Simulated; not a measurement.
Debugging a rigid scan of one bond length of GaH₂OS, SMILES [OH][Ga][SH] (Python API).

Run as a notebook:

```python
import dft
import matplotlib.pyplot as plt
import numpy as np
```

```python
GEOMETRY = """
O    -1.17016    0.25765   -0.49532
Ga   -0.00590    1.17528    0.41215
S     1.88236   -0.23518    0.83943
H    -1.95403    0.02828   -0.98536
H     1.24774   -1.22603    0.22910
"""
```

```python
molecule = dft.Crystal.molecule()
for line in GEOMETRY.strip().splitlines():
    symbol, *xyz = line.split()
    molecule = molecule.atom(symbol, [float(v) for v in xyz])

symbols = [site.symbol for site in molecule.cartesian_sites]
start = np.array([site.position_ang for site in molecule.cartesian_sites])
axis = (start[2] - start[1]) / np.linalg.norm(start[2] - start[1])
moving = [2, 4]
lengths, energies = [2.108, 2.204, 2.299, 2.395, 2.491, 2.587, 2.683, 2.826], []
for length in lengths:
    xyz = start.copy()
    xyz[moving] += (length - np.linalg.norm(start[2] - start[1])) * axis
    point = dft.Crystal.molecule()
    for symbol, place in zip(symbols, xyz):
        point = point.atom(symbol, place.tolist())
    base = (
        point.calculation()
        .functional("cam_b3lyp")
        .spin("collinear", total=1)
    )
    data = base.run(threads=1).report
    energies.append(data["free_energy_ev"])
    print(f"r = {length:6.3f} A  E = {energies[-1]:.5f} eV  <S^2> = {abs(data['mean_field']['state']['spin_squared']):.3f}")
```

    Traceback (most recent call last):
      File "<cell 3>", line 22, in <module>
        data = base.run(threads=1).report
               ~~~~~~~~^^^^^^^^^^^
      ...
    dft.RefusalError: crystal.periodic: [false, false, false] — plane waves serve no molecule in free space; run it in a periodic box (the manual's SCF settings, § Molecules in a box). Leave crystal.periodic out and type crystal.lattice, kpoints, scf.occupations.method, an open shell's moments and, for an ion, output.charged_corrections. Or set basis.gaussian

What is wrong, and how is it mended?

The fault: no basis is stated. Mended:

```diff
--- before
+++ after
@@
         point.calculation()
+        .basis(gaussian="def2-SVP")
         .functional("cam_b3lyp")
```

The cells in order, each with its output:

(earlier cells as before)

```python
molecule = dft.Crystal.molecule()
for line in GEOMETRY.strip().splitlines():
    symbol, *xyz = line.split()
    molecule = molecule.atom(symbol, [float(v) for v in xyz])

symbols = [site.symbol for site in molecule.cartesian_sites]
start = np.array([site.position_ang for site in molecule.cartesian_sites])
axis = (start[2] - start[1]) / np.linalg.norm(start[2] - start[1])
moving = [2, 4]
lengths, energies = [2.108, 2.204, 2.299, 2.395, 2.491, 2.587, 2.683, 2.826], []
for length in lengths:
    xyz = start.copy()
    xyz[moving] += (length - np.linalg.norm(start[2] - start[1])) * axis
    point = dft.Crystal.molecule()
    for symbol, place in zip(symbols, xyz):
        point = point.atom(symbol, place.tolist())
    base = (
        point.calculation()
        .basis(gaussian="def2-SVP")
        .functional("cam_b3lyp")
        .spin("collinear", total=1)
    )
    data = base.run(threads=1).report
    energies.append(data["free_energy_ev"])
    print(f"r = {length:6.3f} A  E = {energies[-1]:.5f} eV  <S^2> = {abs(data['mean_field']['state']['spin_squared']):.3f}")
```

    r =  2.108 A  E = -65284.39092 eV  <S^2> = 0.753
    r =  2.204 A  E = -65284.52129 eV  <S^2> = 0.754
    r =  2.299 A  E = -65284.53007 eV  <S^2> = 0.755
    r =  2.395 A  E = -65284.46240 eV  <S^2> = 0.758
    r =  2.491 A  E = -65284.35063 eV  <S^2> = 0.761
    r =  2.587 A  E = -65284.21898 eV  <S^2> = 0.764
    r =  2.683 A  E = -65284.08490 eV  <S^2> = 0.768
    r =  2.826 A  E = -65283.90415 eV  <S^2> = 0.772

```python
# quartic fit about the minimum
fit = np.polynomial.Polynomial.fit(lengths, np.array(energies) - min(energies), 4).convert()
roots = [r.real for r in fit.deriv().roots() if abs(r.imag) < 1e-9 and fit.deriv(2)(r.real) > 0]
r_e = min(roots, key=lambda r: abs(r - lengths[int(np.argmin(energies))]))
print(f"minimum of the fit at {r_e:.4f} A, force constant {fit.deriv(2)(r_e):.2f} eV/A^2")
plt.figure(figsize=(4.5, 3))
plt.plot(lengths, np.array(energies) - min(energies), "o-")
plt.xlabel("bond length (A)")
plt.ylabel("E - E(min) (eV)")
plt.tight_layout()
plt.savefig("scan.png", dpi=100)
```

    minimum of the fit at 2.2600 A, force constant 10.18 eV/A^2

Total energies depend on the basis set; only differences at equal settings carry meaning. The rest of the molecule is held rigid at a force-field or estimated start geometry, and the basis set is modest; single-reference methods fail as a bond breaks. The run takes the species as open-shell (spin multiplicity 2), which needn't be its ground state. Wall time of the script: 47 s on 1 thread of Arm Neoverse V1, on a shared host, peak memory 0.32 GiB.
